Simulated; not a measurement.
# RePb2: a trial structure relaxed

Aim: relax a trial structure of RePb2 and see where it ends.

Computed with an electronic-structure code (DFT PBE, scalar-relativistic, plane waves, PAW, unless a step's input says otherwise).

## Step 1: The structure to begin with

It takes space group Fm-3m (No. 225, cubic). The conventional cell has a = 7.480 Å, b = 7.480 Å, c = 7.480 Å, α = 90.00°, β = 90.00°, γ = 90.00°. Re (site symmetry m-3m) is surrounded by 8 Pb at 3.24 Å. Around Pb (site symmetry -43m) lie 4 Re at 3.24 Å.

Structure file:

```xyz
3
Lattice="0.0000 3.7401 3.7401 3.7401 0.0000 3.7401 3.7401 3.7401 0.0000" Properties=species:S:1:pos:R:3 pbc="T T T"
Re    0.0000    0.0000    0.0000
Pb    1.8701    1.8701    1.8701
Pb    5.6102    5.6102    5.6102
```

A structure generator made this guess: species swapped into a database cell of Mg2Si (Fm-3m, No. 225), with Pb on the Mg sites and Re on the Si sites. Lengths come from tabulated atomic sizes and are only a guess.

## Step 2: The guess as it stands, on a coarse mesh

File input.yaml:

```yaml
crystal:
  lattice:
    - [0.0, 3.74010808, 3.74010808]
    - [3.74010808, 0.0, 3.74010808]
    - [3.74010808, 3.74010808, 0.0]
  atoms:
    - { symbol: Re, position: [0.0, 0.0, 0.0] }
    - { symbol: Pb, position: [0.25, 0.25, 0.25] }
    - { symbol: Pb, position: [0.75, 0.75, 0.75] }
basis:
  ecutwfc: 420
kpoints:
  mp_grid: { grid: [4, 4, 4] }
hamiltonian:
  xc: pbe
scf:
  occupations: { method: gaussian, width: 0.1 }
  lower_state_search: "off"
output:
  forces: true
  stress: true
  eigenvalues: true
```

The run is started by

```bash
> dft run input.yaml --threads 1 --pin off --max-ram 2048MiB --backend cpu --events-out ev --progress --plain --runs-dir out
```

What it wrote (excerpt; [...] marks lines left out):

```text
Warning: RAYON_NUM_THREADS=1 ignored (pool sized by the plan → 1); use --threads N
[...]
Pseudopotentials: kind: paw
Pseudopotential: Re, paw, valence charge 15, recommended cutoff 420 eV (normal), Re.paw
Pseudopotential: Pb, paw, valence charge 14, recommended cutoff 420 eV (normal), Pb.paw
Functional definition: PBE
[...]
Crystal: 3 atoms, lattice volume = 104.636 Å³
Basis set: ecut = 420 eV, 2085 PW (Γ), exchange–correlation on 72×72×72 points (8 copies of the dense FFT grid, shifted against one another)
Bands: 26, of which v1, the nominal top of the filled ones, is band 22 counted from 1 (21 counted from 0)
Symmetry: 48 space group operations
Space group: Fm-3m (ITA 225), of the structure as read, at distance tolerance 4.7e-5 Å
k-points: 8 of 64
[...]
SCF iter   1: F=—  HF=-34676.349584 eV  |F-HF|=—  |Δ(HF+E_count)|=         —  Δρ=3.23e-3  dr2=2.17e-2  ethr=1.77e-3  ⟨swp⟩=5.8  Hψ=843  notcnv=0
[...]
SCF iter   6: F=-34676.349659 eV  HF=-34676.349659 eV  |F-HF|=1.16e-9  |Δ(HF+E_count)|=   1.05e-8  Δρ=2.55e-6  dr2=7.70e-9  ethr=2.33e-10  ⟨swp⟩=5.5  Hψ=827  notcnv=0
[...]
SCF converged after 6 iterations
Free energy (F): -34676.349659 eV
[...]
E sigma→0 (E₀):  -34676.338713 eV
Entropy (-TS):   -0.021892 eV (-7.297 meV/atom)
Fermi energy:    8.269948 eV
[...]
--- Forces (eV/Å), atoms counted from 1 ---
  atom   1  Re    -0.00000000     0.00000000     0.00000000
  atom   2  Pb     0.00000000     0.00000000     0.00000000
  atom   3  Pb     0.00000000    -0.00000000    -0.00000000
[...]
--- Stress (GPa, compression-positive) ---
      -11.656969       0.000000      -0.000000
        0.000000     -11.656969       0.000000
       -0.000000       0.000000     -11.656969
  P = ⅓ Tr σ = -11.6570 GPa (-116.570 kbar)
--- Band table (eV; the first three rows and the last of 8) ---
  k-point 0: bands = ["-71.0331", "-32.9006", "-32.9006", "-32.9006", "-8.3844", "-8.3844", "-8.3238", "-8.3238", "-8.3238", "-8.2385", "-8.2385", "-8.2385", "-8.1662", "-8.1662", "-1.3980", "2.2373", "6.2236", "6.2236", "6.2236", "8.0582", "8.0582", "10.4918", "10.9143", "10.9143", [...]
[...]
```

Wall time 2 s (1 thread of Arm Neoverse V1, shared host); peak memory 0.33 GiB.

From the probe: pressure -11.7 GPa, largest force 0.00 eV/Å, gap on this mesh none (metal). A cheap, loose relaxation comes first.

## Step 3: Coarse relaxation

Edit input.yaml of step 2 so:

```diff
@@ -22 +22,6 @@
   eigenvalues: true
+relax:
+  adjacent_minimum: "off"
+  f_tol: 0.04
+  max_steps: 70
+  cell: { stress_tol: 0.4 }
```

The run is started by

```bash
> dft run input.yaml --threads 1 --pin off --max-ram 2048MiB --backend cpu --events-out ev --progress --plain --runs-dir out
```

What it wrote:

```text
Warning: RAYON_NUM_THREADS=1 ignored (pool sized by the plan → 1); use --threads N
Engine: dft, aarch64-unknown-linux-gnu
[... 4 set-up lines as earlier in the session ...]
  parameter kappa = 0.804
  parameter beta = 0.06672455060314922
  exchange = pbe_x(kappa = kappa, mu = beta*pi^2/3)
  correlation = pbe_c(beta = beta)
Crystal: 3 atoms, lattice volume = 104.636 Å³
Basis set: ecut = 420 eV, 2085 PW (Γ), exchange–correlation on 72×72×72 points (8 copies of the dense FFT grid, shifted against one another)
Bands: 26, of which v1, the nominal top of the filled ones, is band 22 counted from 1 (21 counted from 0)
[... 2 set-up lines as earlier in the session ...]
k-points: 8 of 64
Non-local potential: Re, projectors of the file, l = 0: 3, l = 1: 2, l = 2: 2, l = 3: 1
Non-local potential: Pb, projectors of the file, l = 0: 2, l = 1: 2, l = 2: 2, l = 3: 2
PAW form: soft (Blöchl's): semilocal exchange-correlation on the pseudo side does not see the compensation charge
PAW one-centre angular grid: Re, 590 points (default); XC on 64 Gauss nodes
PAW one-centre angular grid: Pb, 590 points (default); XC on 64 Gauss nodes
Initial density: superposition of atomic densities (neutral atoms: chi_scale 0, normalization atom), corrected by the library's trained network
Initial wavefunctions: pseudopotential atomic-orbital guess
Functional: x = pbe(κ = 0.804, μ = 0.2195149727645171), c = pbe(β = 0.06672455060314922)
SCF iter   1: F=—  HF=-34676.349584 eV  |F-HF|=—  |Δ(HF+E_count)|=         —  Δρ=3.23e-3  dr2=2.17e-2  ethr=1.77e-3  ⟨swp⟩=5.8  Hψ=843  notcnv=0
preconditioner: auto → LDOS  [metal: Δε(μ)=0.134 eV  Ē_g=12.539 eV  σ=0.100 eV  W_gap=0.48  n_scr=14 (ndim 8)  ℏωp=21.5 eV  f_vac=0.071  D(μ)=4.11/eV (n_scr^D=26)  β→1.0]
SCF iter   2: F=—  HF=-34676.349601 eV  |F-HF|=—  |Δ(HF+E_count)|=   1.68e-5  Δρ=9.47e-4  dr2=1.30e-3  ethr=5.05e-5  ⟨swp⟩=1.5  Hψ=277  notcnv=0
SCF iter   3: F=—  HF=-34676.349652 eV  |F-HF|=—  |Δ(HF+E_count)|=   5.16e-5  Δρ=1.97e-4  dr2=6.15e-5  ethr=3.03e-6  ⟨swp⟩=3.0  Hψ=358  notcnv=0
SCF iter   4: F=—  HF=-34676.349658 eV  |F-HF|=—  |Δ(HF+E_count)|=   6.23e-6  Δρ=5.75e-5  dr2=5.29e-6  ethr=1.43e-7  ⟨swp⟩=2.0  Hψ=349  notcnv=0
SCF iter   5: F=—  HF=-34676.349659 eV  |F-HF|=—  |Δ(HF+E_count)|=   5.46e-7  Δρ=1.14e-5  dr2=1.32e-7  ethr=1.23e-8  ⟨swp⟩=2.0  Hψ=345  notcnv=0
SCF iter   6: F=-34676.349659 eV  HF=-34676.349659 eV  |F-HF|=1.19e-9  |Δ(HF+E_count)|=   1.04e-8  Δρ=2.56e-6  dr2=7.74e-9  ethr=2.33e-10  ⟨swp⟩=5.5  Hψ=827  notcnv=0
SCF 1 converged in 6 iterations: F = -34676.349659 eV  dr2 = 7.74e-9
relax step   1: F+E_penalty+E_count = -34676.34965894 eV  Δ(F+E_penalty+E_count) = +0.000e0 eV  max|allowed force component| = 2.467e-17 eV/Å  Δτ_max = 0.0000 Å  P = -11.657 GPa  Ω = 104.636 Å³  (6 SCF iters, dr2 threshold 1.00e-7 eV, accepted)
Crystal: 3 atoms, lattice volume = 90.040 Å³
Basis set: ecut = 420 eV, 1807 PW (Γ), exchange–correlation on 72×72×72 points (8 copies of the dense FFT grid, shifted against one another)
Initial density: handed on by an earlier stage of this run
Initial wavefunctions: those handed on with the density
iter 1 solved again at ethr=6.24e-4 eV; its pass at ethr=3.10e-3 eV (dr2=2.68e-1 eV) is discarded
SCF iter   1: F=—  HF=-34677.343202 eV  |F-HF|=—  |Δ(HF+E_count)|=         —  Δρ=9.82e-3  dr2=2.61e-1  ethr=6.24e-4  ⟨swp⟩=1.0  Hψ=1177  notcnv=0
preconditioner: auto → LDOS  [metal: Δε(μ)=0.051 eV  Ē_g=12.881 eV  σ=0.100 eV  W_gap=0.27  n_scr=14 (ndim 8)  ℏωp=23.2 eV  f_vac=0.042  D(μ)=4.58/eV (n_scr^D=50)  β→1.0]
SCF iter   2: F=—  HF=-34677.304239 eV  |F-HF|=—  |Δ(HF+E_count)|=   3.90e-2  Δρ=1.83e-3  dr2=1.49e-3  ethr=6.07e-4  ⟨swp⟩=2.0  Hψ=277  notcnv=0
SCF iter   3: F=—  HF=-34677.305447 eV  |F-HF|=—  |Δ(HF+E_count)|=   1.21e-3  Δρ=7.34e-4  dr2=5.61e-4  ethr=3.45e-6  ⟨swp⟩=2.0  Hψ=406  notcnv=0
SCF iter   4: F=—  HF=-34677.305307 eV  |F-HF|=—  |Δ(HF+E_count)|=   1.40e-4  Δρ=1.74e-4  dr2=2.33e-5  ethr=1.30e-6  ⟨swp⟩=2.0  Hψ=322  notcnv=0
SCF iter   5: F=—  HF=-34677.305329 eV  |F-HF|=—  |Δ(HF+E_count)|=   2.13e-5  Δρ=3.36e-5  dr2=9.80e-7  ethr=5.43e-8  ⟨swp⟩=2.0  Hψ=349  notcnv=0
SCF iter   6: F=-34677.305329 eV  HF=-34677.305329 eV  |F-HF|=3.96e-8  |Δ(HF+E_count)|=   9.69e-8  Δρ=6.78e-6  dr2=6.04e-8  ethr=6.98e-10  ⟨swp⟩=7.8  Hψ=946  notcnv=0
SCF 2 converged in 6 iterations: F = -34677.305329 eV  dr2 = 6.04e-8
relax step   2: F+E_penalty+E_count = -34677.30532870 eV  Δ(F+E_penalty+E_count) = -9.557e-1 eV  max|allowed force component| = 1.696e-16 eV/Å  Δτ_max = 0.0000 Å  P = -8.533 GPa  Ω = 90.040 Å³  energy of the carried Pulay correction = +2.837e-3 eV  (6 SCF iters, dr2 threshold 3.00e-7 eV, accepted)
Crystal: 3 atoms, lattice volume = 76.892 Å³
Basis set: ecut = 420 eV, 1459 PW (Γ), exchange–correlation on 72×72×72 points (8 copies of the dense FFT grid, shifted against one another)
iter 1 solved again at ethr=8.59e-4 eV; its pass at ethr=3.10e-3 eV (dr2=3.69e-1 eV) is discarded
SCF iter   1: F=—  HF=-34677.764295 eV  |F-HF|=—  |Δ(HF+E_count)|=         —  Δρ=1.32e-2  dr2=3.63e-1  ethr=8.59e-4  ⟨swp⟩=1.0  Hψ=1243  notcnv=0
preconditioner: auto → LDOS  [metal: Δε(μ)=0.049 eV  Ē_g=13.453 eV  σ=0.100 eV  W_gap=0.27  n_scr=14 (ndim 8)  ℏωp=25.1 eV  f_vac=0.029  D(μ)=8.17/eV (n_scr^D=112)  β→1.0]
SCF iter   2: F=—  HF=-34677.715819 eV  |F-HF|=—  |Δ(HF+E_count)|=   4.85e-2  Δρ=6.83e-3  dr2=8.69e-2  ethr=8.45e-4  ⟨swp⟩=2.0  Hψ=250  notcnv=0
SCF iter   3: F=—  HF=-34677.707666 eV  |F-HF|=—  |Δ(HF+E_count)|=   8.15e-3  Δρ=2.99e-3  dr2=1.16e-2  ethr=2.02e-4  ⟨swp⟩=2.0  Hψ=233  notcnv=0
SCF iter   4: F=—  HF=-34677.705514 eV  |F-HF|=—  |Δ(HF+E_count)|=   2.15e-3  Δρ=1.13e-3  dr2=1.52e-3  ethr=2.71e-5  ⟨swp⟩=2.0  Hψ=323  notcnv=0
SCF iter   5: F=—  HF=-34677.705456 eV  |F-HF|=—  |Δ(HF+E_count)|=   5.82e-5  Δρ=1.64e-4  dr2=2.92e-5  ethr=3.53e-6  ⟨swp⟩=2.5  Hψ=343  notcnv=0
SCF iter   6: F=—  HF=-34677.705458 eV  |F-HF|=—  |Δ(HF+E_count)|=   2.33e-6  Δρ=2.99e-5  dr2=5.30e-7  ethr=6.79e-8  ⟨swp⟩=2.1  Hψ=338  notcnv=0
SCF iter   7: F=-34677.705459 eV  HF=-34677.705459 eV  |F-HF|=1.43e-8  |Δ(HF+E_count)|=   5.91e-7  Δρ=6.60e-6  dr2=3.49e-8  ethr=6.98e-10  ⟨swp⟩=8.1  Hψ=965  notcnv=0
SCF 3 converged in 7 iterations: F = -34677.705459 eV  dr2 = 3.49e-8
relax step   3: F+E_penalty+E_count = -34677.70545885 eV  Δ(F+E_penalty+E_count) = -4.001e-1 eV  max|allowed force component| = 2.359e-16 eV/Å  Δτ_max = 0.0000 Å  P = +0.246 GPa  Ω = 76.892 Å³  energy of the carried Pulay correction = +5.786e-3 eV  (7 SCF iters, dr2 threshold 3.00e-7 eV, accepted)
Basis set: ecut = 420 eV, 1459 PW (Γ), exchange–correlation on 64×64×64 points (8 copies of the dense FFT grid, shifted against one another)
Initial wavefunctions: pseudopotential atomic-orbital guess (no wavefunctions were taken with the density)
iter 1 solved again at ethr=1.07e-7 eV; its pass at ethr=3.10e-3 eV (dr2=4.61e-5 eV) is discarded
SCF iter   1: F=—  HF=-34677.702026 eV  |F-HF|=—  |Δ(HF+E_count)|=         —  Δρ=4.53e-4  dr2=2.12e-5  ethr=1.07e-7  ⟨swp⟩=3.8  Hψ=1480  notcnv=0
preconditioner: auto → LDOS  [metal: Δε(μ)=0.072 eV  Ē_g=13.620 eV  σ=0.100 eV  W_gap=0.36  n_scr=14 (ndim 8)  ℏωp=25.1 eV  f_vac=0.038  D(μ)=6.66/eV (n_scr^D=64)  β→1.0]
SCF iter   2: F=—  HF=-34677.702040 eV  |F-HF|=—  |Δ(HF+E_count)|=   1.47e-5  Δρ=7.21e-5  dr2=2.10e-6  ethr=4.93e-8  ⟨swp⟩=2.0  Hψ=381  notcnv=0
SCF iter   3: F=—  HF=-34677.702043 eV  |F-HF|=—  |Δ(HF+E_count)|=   3.07e-6  Δρ=1.70e-5  dr2=1.67e-7  ethr=4.89e-9  ⟨swp⟩=2.0  Hψ=381  notcnv=0
SCF iter   4: F=—  HF=-34677.702043 eV  |F-HF|=—  |Δ(HF+E_count)|=   3.11e-8  Δρ=3.23e-6  dr2=1.27e-8  ethr=3.88e-10  ⟨swp⟩=2.0  Hψ=338  notcnv=0
SCF iter   5: F=—  HF=-34677.702043 eV  |F-HF|=—  |Δ(HF+E_count)|=  8.80e-10  Δρ=1.32e-6  dr2=2.22e-9  ethr=4.47e-12  ⟨swp⟩=6.1  Hψ=843  notcnv=0
SCF iter   6: F=-34677.702043 eV  HF=-34677.702043 eV  |F-HF|=5.68e-10  |Δ(HF+E_count)|=  2.91e-11  Δρ=6.29e-7  dr2=6.42e-10  ethr=4.47e-12  ⟨swp⟩=4.0  Hψ=609  notcnv=0
SCF 4 converged in 6 iterations: F = -34677.702043 eV  dr2 = 6.42e-10
relax step   4: F+E_penalty+E_count = -34677.70204339 eV  Δ(F+E_penalty+E_count) = +3.415e-3 eV  max|allowed force component| = 2.483e-16 eV/Å  Δτ_max = 0.0000 Å  P = +0.213 GPa  Ω = 76.892 Å³  stress off target by 2.13e-1 GPa  SCF on the basis re-selected at this cell (its energy is not comparable with the rows above)  (6 SCF iters)
basis re-selected at this cell: Δ(F+E_penalty+E_count) = +3.415e-3 eV, ΔP = -0.033 GPa vs the last step (what re-selecting the basis moved, of the pressure what is left beyond the Pulay correction that the steps carried, after the strain that the cell walked since its last selection, with what the two solves' SCF thresholds leave and, on support functions, any second-order correction that the steps lacked; it is no measure of the basis error at this ecutwfc). The dense FFT grid was sized anew with the basis: this SCF ran on 32×32×32 points, the steps before it on 36×36×36, so part of this shift can come from that change (see relax.cell in the input reference). This SCF's stress stands 2.13e-1 GPa from its target on what of the cell is left free (relax.cell.stress_tol is 4.00e-1 GPa) and its largest allowed force component is 2.48e-16 eV/Å (relax.f_tol is 4.00e-2 eV/Å): within both
SCF converged after 6 iterations
Free energy (F): -34677.702043 eV
Harris-Foulkes:  -34677.702043 eV  (|F-HF|=5.68e-10)
Internal energy: -34677.668745 eV  (E = F + TS)
E sigma→0 (E₀):  -34677.685394 eV
Entropy (-TS):   -0.033298 eV (-11.099 meV/atom)
Fermi energy:    12.752941 eV
--- Per-component energies (eV) ---
  E_band       = -243.326788
  E_kinetic    = 1119.984424
  E_local      = -3354.835340  (includes V_loc(G=0)·N_el)
  E_nonlocal   = 755.136336
  E_hartree    = 1312.968132
  E_xc         = -840.623046
  E_vxc        = -563.508540  (∫ρ·V_xc dr)
  E_paw        = -29478.867346  (= ΣΔE_a)
  E_vpaw       = -826.039295  (= ΣTr[D̂ρ^β])
  E_aug_tail   = 0.000018  (compensation charges beyond the density's cutoff)
  E_ewald      = -4191.431923
  E_smearing   = -0.033298  (= −TS)
  E_closure    = 0.000000  (closes the sum)
  Σ components = -34677.702043   (vs F -34677.702043, Δ=0.00e0)
--- Forces (eV/Å), atoms counted from 1 ---
  atom   1  Re    -0.00000000     0.00000000     0.00000000
  atom   2  Pb     0.00000000     0.00000000     0.00000000
  atom   3  Pb     0.00000000    -0.00000000    -0.00000000
  max |Σ_I F_I| component: 7.40e-17 eV/Å
--- Stress (GPa, compression-positive) ---
        0.213045       0.000000       0.000000
        0.000000       0.213045       0.000000
        0.000000       0.000000       0.213045
  P = ⅓ Tr σ = 0.2130 GPa (2.130 kbar)
--- Band table (eV; the first three rows and the last of 8) ---
  k-point 0: bands = ["-66.4040", "-28.3482", "-28.3482", "-28.3482", "-4.1378", "-4.1378", "-3.9825", "-3.9825", "-3.9825", "-3.7529", "-3.7529", "-3.7529", "-3.5627", "-3.5627", "1.3660", "7.7008", "9.6722", "9.6722", "9.6722", "12.2783", "12.2783", "16.2546", "16.2546", "16.2546", "17.3654", "17.3654"]
  k-point 1: bands = ["-66.4039", "-28.3491", "-28.3483", "-28.3483", "-4.0568", "-4.0568", "-3.9700", "-3.9482", "-3.9482", "-3.7847", "-3.7847", "-3.7785", "-3.6517", "-3.6517", "2.0118", "5.8843", "10.0365", "10.0365", "11.8718", "12.0140", "12.0140", "12.5883", "14.7483", "14.7483", "15.6758", "17.3965"]
  k-point 2: bands = ["-66.4039", "-28.3499", "-28.3483", "-28.3483", "-3.9050", "-3.8744", "-3.8744", "-3.8657", "-3.8657", "-3.8614", "-3.8614", "-3.8584", "-3.8450", "-3.8450", "3.4321", "4.0472", "10.3833", "10.3833", "10.8392", "12.3292", "12.3292", "13.1483", "13.1483", "13.4267", "14.8607", "17.5966"]
  k-point 7: bands = ["-66.4039", "-28.3493", "-28.3493", "-28.3484", "-4.0116", "-4.0116", "-3.9696", "-3.9314", "-3.8587", "-3.8587", "-3.8160", "-3.7853", "-3.7117", "-3.7117", "4.3377", "4.3377", "8.0690", "8.9877", "11.5403", "11.5403", "11.9168", "12.2628", "13.2108", "15.9814", "15.9814", "18.4286"]
--- Relaxed structure (3 steps of the walk, 3 accepted, 1 SCFs on fresh bases) ---
  F+E_penalty+E_count = -34677.70204339 eV   max|allowed force component| = 2.483e-16 eV/Å   (the final SCF, on the basis selected at the relaxed cell)
  cell:  # Å, volume = 76.8924 Å³
    - [4.305589367796774e-33, 3.375083510990868, 3.375083510990868]
    - [3.375083510990868, 9.171669659212062e-34, 3.375083510990868]
    - [3.375083510990868, 3.375083510990868, -1.783380211513454e-34]
  atoms:
    - { symbol: Re, position: [1.4659241154893652e-34, -8.799120662725461e-35, -7.221223993209542e-35] }
    - { symbol: Pb, position: [0.24999999999999997, 0.24999999999999997, 0.24999999999999997] }
    - { symbol: Pb, position: [0.75, 0.75, 0.75] }
```

It took 6.6 s on 1 thread of Arm Neoverse V1, shared host; peak memory 0.35 GiB.

Step by step:

| step | energy from step 1 (eV/cell) | largest force component (eV/Å) | pressure (GPa) | volume (Å³) |
| --- | --- | --- | --- | --- |
| 1 | 0.0000 | 0.0000 | -11.66 | 104.64 |
| 2 | -0.9557 | 0.0000 | -8.53 | 90.04 |
| 3 | -1.3558 | 0.0000 | 0.25 | 76.89 |
| 4 | -1.3524 | 0.0000 | 0.21 | 76.89 |

Step 1 is the start. Step 4 repeats the geometry before it on a plane-wave basis chosen anew for that cell, so its energy need not be comparable with the rows above.

Lengths and angles in the start's conventional setting:

|  | before | after | change |
| --- | --- | --- | --- |
| a (Å) | 7.480 | 6.750 | -9.8 % |
| b (Å) | 7.480 | 6.750 | -9.8 % |
| c (Å) | 7.480 | 6.750 | -9.8 % |
| volume (Å³/atom) | 34.88 | 25.63 | -26.5 % |
| shortest distance (Å) | 3.239 | 2.923 | -9.8 % |
| space group (0.01 Å) | Fm-3m | Fm-3m | same |

Forces and stress were held to the start's 48 operations: a distortion of lower symmetry was not tested.

(Continued in part 2 of 2.)
